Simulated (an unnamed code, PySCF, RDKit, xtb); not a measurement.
# Solving ZnGaNH4, step by step, part 2 of 2

Only the formula ZnGaNH4 is given. Aim: find the structure of lowest free energy at 298.15 K, then its properties.

xtb, the unnamed code and PySCF; isolated molecules.

## Step 10: c182 at CCSD(T)/def2-TZVP

input.yaml reads:

```yaml
crystal:
  periodic: [false, false, false]
  atoms:
    - {symbol: Ga, position_ang: [-0.045589, 1.365217, 0.373501]}
    - {symbol: N, position_ang: [0.447674, -0.131158, -0.598248]}
    - {symbol: Zn, position_ang: [-2.580130, 1.078826, 0.879040]}
    - {symbol: H, position_ang: [-0.303651, 2.673869, -0.468477]}
    - {symbol: H, position_ang: [0.321452, 1.337300, 1.907320]}
    - {symbol: H, position_ang: [0.547938, -1.033353, -0.148921]}
    - {symbol: H, position_ang: [0.173669, -0.235289, -1.567776]}
basis:
  gaussian:
    orbitals: def2-TZVP
correlation:
  method: ccsd_t
  frozen_orbitals: {Ga: 9, "N": 1, Zn: 5, H: 0}
```

Run with:

```console
$ dft run input.yaml --threads 2 --pin off --max-ram 4350MiB --events-out events.jsonl --progress --plain --runs-dir runs
```

Log (excerpt; [...] marks lines left out):

```text
Warning: RAYON_NUM_THREADS=2 ignored (pool sized by the plan → 2); use --threads N
Functional definition: HF
  name "HF"
[...]
1127 factors; integrals over basis functions are off by at most 1.2e-3 eV
[...]
mean field -102256.09411833 eV, -3757.8421471786 hartree, gradient 1.9e-6 eV, S^2 0.000000; 0 other end points of the search recorded, 0 dependent functions left out
15 core orbitals not correlated, not the lowest: weight in the atoms' cores, before any rotation towards them, 1.000 or more for the frozen orbitals, at most 0.000 for the correlated occupied ones
reference -102256.09411833 eV, -3757.8421471786 hartree; 21, 21 occupied and 115, 115 virtual orbitals, 1127 factors
second order -30.39377746 eV of doubles, -0.00000000 eV of singles
cycle   1  -27.17474328 eV  change     3.2e0 eV  update   1.6e-1
[...]
cycle  12  -28.70831730 eV  change   -1.4e-5 eV  update   6.6e-6
perturbative correction -0.85275689 eV, -0.0313382377 hartree
Total energy: -102285.65519252 eV, -3758.9284966179 hartree
```

It took 52 s on 2 threads of Intel Xeon Platinum 8259CL at 2.50GHz (Skylake/Cascade Lake), shared host; peak memory 1.2 GiB.

## Step 11: Putting it together

Energies in kcal/mol from c182; G adds the thermal terms to the CCSD(T)/def2-TZVP energy.

```
label                 SMILES     spin  B3LYP/6-31G*  HF/def2-TZVP  MP2/def2-TZVP  CCSD(T)/def2-TZVP     G  share at equilibrium     T1
 c182      [NH2][GaH2][Zn] ‡  singlet           0.0           0.0            0.0                0.0   0.0                96.3 %  0.015
 c474  [H]1[ZnH][NH2][Ga]1 ‡  singlet         -12.9          -0.3            3.1                3.2   1.9                 3.7 %  0.015
c306a      [NH2][Ga][ZnH2] ‡  singlet           4.1          13.3           13.9               15.3  12.9               < 0.1 %  0.016
```

‡ marks the bonded skeleton alone, with all bonds drawn single: no Lewis structure was assigned that passes a check against the bond lengths.

Lowest found: c182, `[NH2][GaH2][Zn]` ‡, a singlet of point group Cs. Bond lengths: Ga1–N2 1.851 Å, Ga1–Zn3 2.600 Å, Ga1–H4 1.577 Å, Ga1–H5 1.577 Å, N2–H6 1.013 Å, N2–H7 1.013 Å. Angles: N2–Ga1–Zn3 105.8°, Ga1–N2–H6 120.9°, Ga1–N2–H7 120.9°, N2–Ga1–H4 115.7°, N2–Ga1–H5 115.7°, Zn3–Ga1–H4 92.0°, Zn3–Ga1–H5 92.1°, H6–N2–H7 111.1°, H4–Ga1–H5 124.9°.

```xyz
7

Ga   -0.0456    1.3652    0.3735
N     0.4477   -0.1312   -0.5982
Zn   -2.5801    1.0788    0.8790
H    -0.3037    2.6739   -0.4685
H     0.3215    1.3373    1.9073
H     0.5479   -1.0334   -0.1489
H     0.1737   -0.2353   -1.5678
```

‡ marks the bonded skeleton alone, with all bonds drawn single: no Lewis structure was assigned that passes a check against the bond lengths.

## Step 12: Density, orbitals and dipole (PBE0/def2-TZVPD)

input.yaml reads:

```yaml
basis:
  gaussian:
    orbitals: def2-TZVPD
crystal:
  periodic: [false, false, false]
  atoms:
    - {symbol: Ga, position_ang: [-0.045589, 1.365217, 0.373501]}
    - {symbol: "N", position_ang: [0.447674, -0.131158, -0.598248]}
    - {symbol: Zn, position_ang: [-2.580130, 1.078826, 0.879040]}
    - {symbol: H, position_ang: [-0.303651, 2.673869, -0.468477]}
    - {symbol: H, position_ang: [0.321452, 1.337300, 1.907320]}
    - {symbol: H, position_ang: [0.547938, -1.033353, -0.148921]}
    - {symbol: H, position_ang: [0.173669, -0.235289, -1.567776]}
hamiltonian:
  xc: {name: PBE0}
output: {forces: true, orbitals: {seedname: orbitals}}
```

Run with:

```console
$ dft run input.yaml --threads 2 --pin off --max-ram 4350MiB --events-out events.jsonl --progress --plain --runs-dir runs
```

Log (excerpt; [...] marks lines left out):

```text
Warning: RAYON_NUM_THREADS=2 ignored (pool sized by the plan → 2); use --threads N
Functional definition: PBE0
  name "PBE0"
[...]
1344 factors; their error is unknown
[...]
mean field -102338.28859778 eV, -3760.8627385848 hartree, gradient 3.8e-5 eV, S^2 0.000000; 0 other end points of the search recorded, 0 dependent functions left out
[...]
reference -102338.28863659 eV, -3760.8627400111 hartree; 36, 36 occupied and 142, 142 virtual orbitals, 1344 factors
Total energy: -102338.28863659 eV, -3760.8627400111 hartree
Atom 0 at    -0.045589     1.365217     0.373501 Å, force     0.682309    -0.022948    -0.192478 eV/Å
Atom 1 at     0.447674    -0.131158    -0.598248 Å, force    -0.149936     0.013316     0.047084 eV/Å
Atom 2 at    -2.580130     1.078826     0.879040 Å, force    -0.527679    -0.067895     0.100662 eV/Å
Atom 3 at    -0.303651     2.673869    -0.468477 Å, force    -0.006033    -0.086332     0.068488 eV/Å
Atom 4 at     0.321452     1.337300     1.907320 Å, force    -0.049661     0.007381    -0.098345 eV/Å
Atom 5 at     0.547938    -1.033353    -0.148921 Å, force    -0.027269     0.190143    -0.161714 eV/Å
Atom 6 at     0.173669    -0.235289    -1.567776 Å, force     0.078268    -0.033666     0.236303 eV/Å
Dipole moment:    -0.457524    -0.194961     0.010751 e Å
```

It took 7.2 s on 2 threads of Intel Xeon Platinum 8259CL at 2.50GHz (Skylake/Cascade Lake), shared host; peak memory 0.52 GiB.

## Step 13: Frequencies after a tight-binding relaxation (GFN2-xTB)

start.xyz reads:

```xyz
7
c182
Ga    -0.045589     1.365217     0.373501
N      0.447674    -0.131158    -0.598248
Zn    -2.580130     1.078826     0.879040
H     -0.303651     2.673869    -0.468477
H      0.321452     1.337300     1.907320
H      0.547938    -1.033353    -0.148921
H      0.173669    -0.235289    -1.567776
```

Run with:

```console
$ xtb start.xyz --gfn 2 --ohess tight
```

Log (excerpt; [...] marks lines left out):

```text
* xtb version 6.7.1
[...]
          :  # basis functions                  22          :
[...]
          :  # electrons                        14          :
[...]
          :  Hamiltonian                  GFN2-xTB          :
[...]
          :  net charge                          0          :
          :  unpaired electrons                  0          :
[...]
   *** convergence criteria satisfied after 12 iterations ***
[...]
   *** GEOMETRY OPTIMIZATION CONVERGED AFTER 14 ITERATIONS ***
[...]
   *** convergence criteria satisfied after 3 iterations ***
[...]
         ::                     SUMMARY                     ::
         :::::::::::::::::::::::::::::::::::::::::::::::::::::
         :: total energy              -6.707691081138 Eh    ::
         :: gradient norm              0.000067013521 Eh/a0 ::
         :: HOMO-LUMO gap              4.987944607779 eV    ::
         ::.................................................::
         :: SCC energy                -6.762036573364 Eh    ::
         :: -> isotropic ES            0.041617452696 Eh    ::
         :: -> anisotropic ES          0.001735119727 Eh    ::
         :: -> anisotropic XC          0.002302777357 Eh    ::
         :: -> dispersion             -0.003715944798 Eh    ::
         :: repulsion energy           0.054345492225 Eh    ::
         :: add. restraining           0.000000000000 Eh    ::
         :: total charge               0.000000000000 e     ::
         :::::::::::::::::::::::::::::::::::::::::::::::::::::
[...]
         7        2.0000           -0.3810333             -10.3684 (HOMO)
         8                         -0.1977297              -5.3805 (LUMO)
[...]
     #   Z          covCN         q      C6AA      α(0)
     1  31 Ga       3.532    -0.113   221.777    33.397
     2   7 N        2.528    -0.360    29.312     8.041
     3  30 Zn       0.913     0.273   177.208    28.795
     4   1 H        0.905    -0.071     4.656     3.376
     5   1 H        0.905    -0.071     4.656     3.376
     6   1 H        0.860     0.171     1.266     1.762
     7   1 H        0.860     0.171     1.266     1.762
[...]
          | TOTAL ENERGY               -6.707691081139 Eh   |
          | TOTAL ENTHALPY             -6.664951805496 Eh   |
          | TOTAL FREE ENERGY          -6.703952537864 Eh   |
          | GRADIENT NORM               0.000066976306 Eh/α |
[...]
```

## Step 14: Electronic excitations (TD-PBE0/def2-SVPD)

An in-house driver calls PySCF's response routines at TD-PBE0/def2-SVPD; it has no typed input.

Log:

```text
coarse grid: 29864 points
cycle   1  E = -3760.2262531404  dE = -8.604e-01  |g| = 6.504e-01  |ddm| = 3.108e+00
cycle   2  E = -3759.9692299979  dE =  2.570e-01  |g| = 1.194e+00  |ddm| = 2.022e+00
cycle   3  E = -3760.2927087034  dE = -3.235e-01  |g| = 2.024e-01  |ddm| = 1.397e+00
cycle   4  E = -3760.3020086589  dE = -9.300e-03  |g| = 3.913e-02  |ddm| = 2.446e-01
cycle   5  E = -3760.3022205857  dE = -2.119e-04  |g| = 1.170e-02  |ddm| = 8.118e-02
cycle   6  E = -3760.3022541607  dE = -3.358e-05  |g| = 3.820e-03  |ddm| = 1.997e-02
cycle   7  E = -3760.3022573976  dE = -3.237e-06  |g| = 5.866e-04  |ddm| = 5.478e-03
final grid: 58808 points
cycle   8  E = -3760.3022640961  dE = -3.927e-08  |g| = 7.364e-04  |ddm| = 3.118e-03
cycle   9  E = -3760.3022639814  dE =  1.147e-07  |g| = 1.123e-03  |ddm| = 2.109e-03
cycle  10  E = -3760.3022641860  dE = -2.046e-07  |g| = 9.624e-05  |ddm| = 1.155e-03
cycle  11  E = -3760.3022641880  dE = -2.077e-09  |g| = 2.691e-05  |ddm| = 1.412e-04
cycle  12  E = -3760.3022641882  dE = -1.301e-10  |g| = 5.086e-06  |ddm| = 3.373e-05
converged SCF energy = -3760.3022641882

Static polarisability (au): isotropic 89.611, principal 71.708 75.834 121.290

Singlet excitations
state   eV       nm        f      main configurations
  1   4.2743    290.1   0.34687   H->L 0.84, H->L+1 0.10
  2   4.7292    262.2   0.29422   H->L+1 0.86, H->L 0.10
  3   4.9772    249.1   0.11982   H->L+2 0.97
  4   5.2535    236.0   0.23413   H-1->L 0.93
  5   5.3360    232.4   0.01738   H-2->L 0.98
  6   5.8712    211.2   0.12234   H-1->L+1 0.95
  7   6.0927    203.5   0.05483   H->L+3 0.94
  8   6.1149    202.8   0.14413   H-1->L+2 0.95

Triplet excitations (Tamm-Dancoff, eV): 2.7477 3.6328 3.8201
```

The roots found:

```
excited state  energy (eV)  strength
            1        4.274    0.3469
            2        4.729    0.2942
            3        4.977    0.1198
            4        5.253    0.2341
            5        5.336    0.0174
            6        5.871    0.1223
            7        6.093    0.0548
            8        6.115    0.1441
```

## Step 15: NMR shieldings (GIAO PBE0/pcSseg-1)

An in-house driver calls PySCF's response routines at GIAO PBE0/pcSseg-1; it has no typed input.

Log:

```text
coarse grid: 29864 points
cycle   1  E = -3760.2897771119  dE = -9.185e-01  |g| = 1.273e+00  |ddm| = 2.421e+00
cycle   2  E = -3759.8314027436  dE =  4.584e-01  |g| = 2.069e+00  |ddm| = 2.070e+00
cycle   3  E = -3760.3995423316  dE = -5.681e-01  |g| = 3.923e-01  |ddm| = 1.723e+00
cycle   4  E = -3760.4311021996  dE = -3.156e-02  |g| = 8.925e-02  |ddm| = 3.377e-01
cycle   5  E = -3760.4320517867  dE = -9.496e-04  |g| = 2.187e-02  |ddm| = 7.681e-02
cycle   6  E = -3760.4321249486  dE = -7.316e-05  |g| = 9.641e-03  |ddm| = 3.039e-02
cycle   7  E = -3760.4321392696  dE = -1.432e-05  |g| = 2.493e-03  |ddm| = 8.446e-03
cycle   8  E = -3760.4321403376  dE = -1.068e-06  |g| = 9.927e-04  |ddm| = 2.771e-03
final grid: 58808 points
cycle   9  E = -3760.4321550490  dE =  8.310e-08  |g| = 1.808e-03  |ddm| = 1.589e-03
cycle  10  E = -3760.4321545088  dE =  5.402e-07  |g| = 3.399e-03  |ddm| = 1.834e-03
cycle  11  E = -3760.4321552839  dE = -7.751e-07  |g| = 1.123e-04  |ddm| = 1.114e-03
cycle  12  E = -3760.4321552857  dE = -1.805e-09  |g| = 2.944e-05  |ddm| = 1.041e-04
cycle  13  E = -3760.4321552858  dE = -1.246e-10  |g| = 5.607e-06  |ddm| = 2.165e-05
converged SCF energy = -3760.4321552858

GIAO shielding tensors (ppm)
atom      isotropic    diamagn.    paramagn.     s11        s22        s33       span
  0 Ga    1437.635    2638.733   -1201.098   1365.187   1386.988   1560.728    195.541
  1 N      219.291     319.531    -100.240    186.153    232.101    239.620     53.467
  2 Zn    2436.837    2521.148     -84.311   2391.270   2421.568   2497.674    106.404
  3 H       26.185      27.282      -1.096     19.842     22.707     36.007     16.164
  4 H       26.186      27.420      -1.234     19.844     22.707     36.007     16.163
  5 H       30.346      31.942      -1.596     23.742     27.031     40.266     16.524
  6 H       30.347      31.359      -1.012     23.741     27.033     40.266     16.525
```

Isotropic shieldings (absolute, not shifts):

```
atoms  shielding (ppm)
  Ga1           1437.6
   N2            219.3
  Zn3           2436.8
   H4            26.19
   H5            26.19
   H6            30.35
   H7            30.35
```

## Step 16: The cation at the same geometry (PBE0/def2-TZVPD)

input.yaml reads:

```yaml
crystal:
  periodic: [false, false, false]
  atoms:
    - symbol: Ga
      position_ang: [-0.045589, 1.365217, 0.373501]
    - symbol: "N"
      position_ang: [0.447674, -0.131158, -0.598248]
    - symbol: Zn
      position_ang: [-2.580130, 1.078826, 0.879040]
    - symbol: H
      position_ang: [-0.303651, 2.673869, -0.468477]
    - symbol: H
      position_ang: [0.321452, 1.337300, 1.907320]
    - symbol: H
      position_ang: [0.547938, -1.033353, -0.148921]
    - symbol: H
      position_ang: [0.173669, -0.235289, -1.567776]
basis:
  gaussian:
    orbitals: def2-TZVPD
total_charge: 1
magnetization:
  spin_polarized: true
  initial_magnetization: 1
hamiltonian:
  xc: {name: PBE0}
```

Run with:

```console
$ dft run input.yaml --threads 2 --pin off --max-ram 4350MiB --events-out events.jsonl --progress --plain --runs-dir runs
```

Log:

```text
Warning: RAYON_NUM_THREADS=2 ignored (pool sized by the plan → 2); use --threads N
Functional definition: PBE0
  name "PBE0"
  parameter a = 0.25
  parameter kappa = 0.804
  parameter beta = 0.06672455060314922
  exchange = (1 - a)*pbe_x(kappa = kappa, mu = beta*pi^2/3) + a*exact_x
  correlation = pbe_c(beta = beta)
1344 factors; their error is unknown
mean field evaluation 1: about -102308.0661 eV, gradient 7.2e1 eV
mean field evaluation 2: about -102054.8091 eV, gradient 1.3e2 eV
mean field evaluation 4: about -102325.5505 eV, gradient 3.0e1 eV
mean field evaluation 8: about -102329.6353 eV, gradient 1.0e0 eV
mean field evaluation 16: about -102329.9174 eV, gradient 3.3e-3 eV
mean field -102329.91739477 eV, -3760.5551025487 hartree, gradient 4.9e-5 eV, S^2 0.782615; 0 other end points of the search recorded, 0 dependent functions left out
reference -102329.91743189 eV, -3760.5551039128 hartree; 36, 35 occupied and 142, 143 virtual orbitals, 1344 factors
Total energy: -102329.91743189 eV, -3760.5551039128 hartree
```

It took 9.9 s on 2 threads of Intel Xeon Platinum 8259CL at 2.50GHz (Skylake/Cascade Lake), shared host; peak memory 0.68 GiB.

Difference from the parent: 8.37 eV.

## Step 17: The anion at the same geometry (PBE0/def2-TZVPD)

input.yaml, as its differences from that of step 16:

```diff
@@ -18,9 +18,6 @@
 basis:
-  gaussian:
-    orbitals: def2-TZVPD
-total_charge: 1
-magnetization:
-  spin_polarized: true
-  initial_magnetization: 1
-hamiltonian:
-  xc: {name: PBE0}
+  gaussian: {orbitals: def2-TZVPD}
+total_charge: -1
+magnetization: {spin_polarized: true, initial_magnetization: 1}
+hamiltonian: {xc: {name: PBE0}}
+scf: {lower_state_search: off}
```

Run with:

```console
$ dft run input.yaml --threads 2 --pin off --max-ram 4350MiB --events-out events.jsonl --progress --plain --runs-dir runs
```

Log (excerpt; [...] marks lines left out):

```text
Warning: RAYON_NUM_THREADS=2 ignored (pool sized by the plan → 2); use --threads N
Functional definition: PBE0
  name "PBE0"
[...]
1344 factors; their error is unknown
[...]
mean field -102338.64196055 eV, -3760.8757244271 hartree, gradient 5.7e-6 eV, S^2 0.755201; 0 other end points of the search recorded, 0 dependent functions left out
reference -102338.64200352 eV, -3760.8757260065 hartree; 37, 36 occupied and 141, 142 virtual orbitals, 1344 factors
Total energy: -102338.64200352 eV, -3760.8757260065 hartree
Checks for a lower state left out: stability, starts, cluster_reference, orbital_swaps, neighbouring_geometries, increment
```

Run time: 7.2 s. Hardware: 2 threads of Intel Xeon Platinum 8259CL at 2.50GHz (Skylake/Cascade Lake), shared host; peak memory 0.59 GiB.

Parent less the species with the added electron: 0.35 eV.

## Step 18: The triplet at the same geometry (PBE0/def2-TZVPD)

input.yaml reads:

```yaml
crystal:
  periodic: [false, false, false]
  atoms:
    - {symbol: Ga, position_ang: [-0.045589, 1.365217, 0.373501]}
    - {symbol: N, position_ang: [0.447674, -0.131158, -0.598248]}
    - {symbol: Zn, position_ang: [-2.580130, 1.078826, 0.879040]}
    - {symbol: H, position_ang: [-0.303651, 2.673869, -0.468477]}
    - {symbol: H, position_ang: [0.321452, 1.337300, 1.907320]}
    - {symbol: H, position_ang: [0.547938, -1.033353, -0.148921]}
    - {symbol: H, position_ang: [0.173669, -0.235289, -1.567776]}
basis:
  gaussian:
    orbitals: def2-TZVPD
hamiltonian:
  xc: pbe0
magnetization:
  spin_polarized: true
  initial_magnetization: 2
```

Run with:

```console
$ dft run input.yaml --threads 2 --pin off --max-ram 4350MiB --events-out events.jsonl --progress --plain --runs-dir runs
```

Log:

```text
Warning: RAYON_NUM_THREADS=2 ignored (pool sized by the plan → 2); use --threads N
Functional definition: PBE0
  name "PBE0"
  parameter a = 0.25
  parameter kappa = 0.804
  parameter beta = 0.06672455060314922
  exchange = (1 - a)*pbe_x(kappa = kappa, mu = beta*pi^2/3) + a*exact_x
  correlation = pbe_c(beta = beta)
1344 factors; their error is unknown
mean field evaluation 1: about -102324.5329 eV, gradient 5.1e1 eV
mean field evaluation 2: about -102244.1523 eV, gradient 1.1e2 eV
mean field evaluation 4: about -102334.5527 eV, gradient 1.5e1 eV
mean field evaluation 8: about -102335.1680 eV, gradient 1.6e-1 eV
mean field evaluation 16: about -102335.4376 eV, gradient 3.7e-3 eV
mean field evaluation 32: about -102335.3609 eV, gradient 1.3e0 eV
mean field -102335.43756319 eV, -3760.7579649962 hartree, gradient 2.3e-5 eV, S^2 2.007562; 4 other end points of the search recorded, 0 dependent functions left out
reference -102335.43760978 eV, -3760.7579667083 hartree; 37, 35 occupied and 141, 143 virtual orbitals, 1344 factors
Total energy: -102335.43760978 eV, -3760.7579667083 hartree
```

It took 13 s on 2 threads of Intel Xeon Platinum 8259CL at 2.50GHz (Skylake/Cascade Lake), shared host; peak memory 0.69 GiB.

It lies 2.85 eV above the singlet.

## Step 19: Results

This closing draws on all 2 parts.

| quantity | value |
| --- | --- |
| lowest structure found | [NH2][GaH2][Zn] ‡, singlet, Cs |
| next finalist | [H]1[ZnH][NH2][Ga]1 ‡, singlet, 1.9 kcal/mol higher in G |
| share at equilibrium, among the finalists | 96.3 % |
| funnel | 31 starts, 26 minima at GFN2-xTB, 7 screening runs, 4 relaxed, 3 ranked |
| harmonic wavenumbers, lowest and highest (B3LYP/6-31G*) | 84 and 3660 cm⁻¹ |
| rotational constants, same geometry | 0.3492, 0.05844, 0.0517 cm⁻¹ |
| dipole moment (PBE0/def2-TZVPD) | 2.39 D |
| HOMO energy (PBE0/def2-TZVPD) | -6.55 eV |
| LUMO energy (PBE0/def2-TZVPD) | -1.80 eV |
| HOMO–LUMO gap (PBE0/def2-TZVPD) | 4.75 eV |
| lowest excitation (TD-PBE0/def2-SVPD) | 4.27 eV (f = 0.347) |
| lowest triplet excitation, same level, Tamm-Dancoff | 2.75 eV |
| vertical ionisation energy | 8.37 eV |
| vertical electron affinity | 0.35 eV |
| vertical triplet less singlet | +2.85 eV |

In words: The lowest structure found is `[NH2][GaH2][Zn]` ‡. Its margin of 1.9 kcal/mol is inside the likely error of CCSD(T)/def2-TZVP with harmonic terms (about 2 kcal/mol), so the order of the first two is not settled. 2 minima inside the window were never screened. Lowest found is not proven lowest: the search is finite, and each finalist counts with one conformer. Patterns outside the rules of the enumeration were met only by chance.

‡ marks the bonded skeleton alone, with all bonds drawn single: no Lewis structure was assigned that passes a check against the bond lengths.
